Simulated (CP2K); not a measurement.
WAu in CP2K: the effect of pseudo set

Crystal: WAu.

```xyz
2
Lattice="3.8862 0.0000 0.0000 1.9431 3.3656 0.0000 1.9431 1.1219 3.1731" Properties=species:S:1:pos:R:3 pbc="T T T"
W     0.0000    0.0000    0.0000
Au    5.8293    3.3656    2.3798
```

The cell was built by a generator and needn't be a form met in nature.

Alike in all runs:

- Program: CP2K 2026.2
- Task: single point
- Functional: PBE
- Density cutoff: 6123 eV
- k mesh: 8 × 8 × 8
- Occupations: fermi-dirac, width 0.05 eV
- Spin: no spin polarisation

```csv
pseudo set,pressure (GPa)
PBE,36.3
PADE,?
BLYP,38.0
SCAN,38.1
PBE0,38.7
```

**Question.** What does the run with pseudo set PADE give?

**Answer.** Pressure 32.0 GPa.

Caveats: the pressure on the cell as given is tens of GPa; the basis of atomic orbitals isn't converged, which shifts pressures, moduli and gaps; the potentials were made for another functional, which shifts forces and pressure (some runs).

Timing: 5 timed runs behind this (PBE single point; inputs of 2 atoms) took 45 to 51 s of wall time each (median 45 s), on one thread of Arm Neoverse V2. Launch command: `OMP_NUM_THREADS=1 cp2k.psmp -i wau_scf.inp -o wau_scf.out`. The hosts were shared with other jobs.
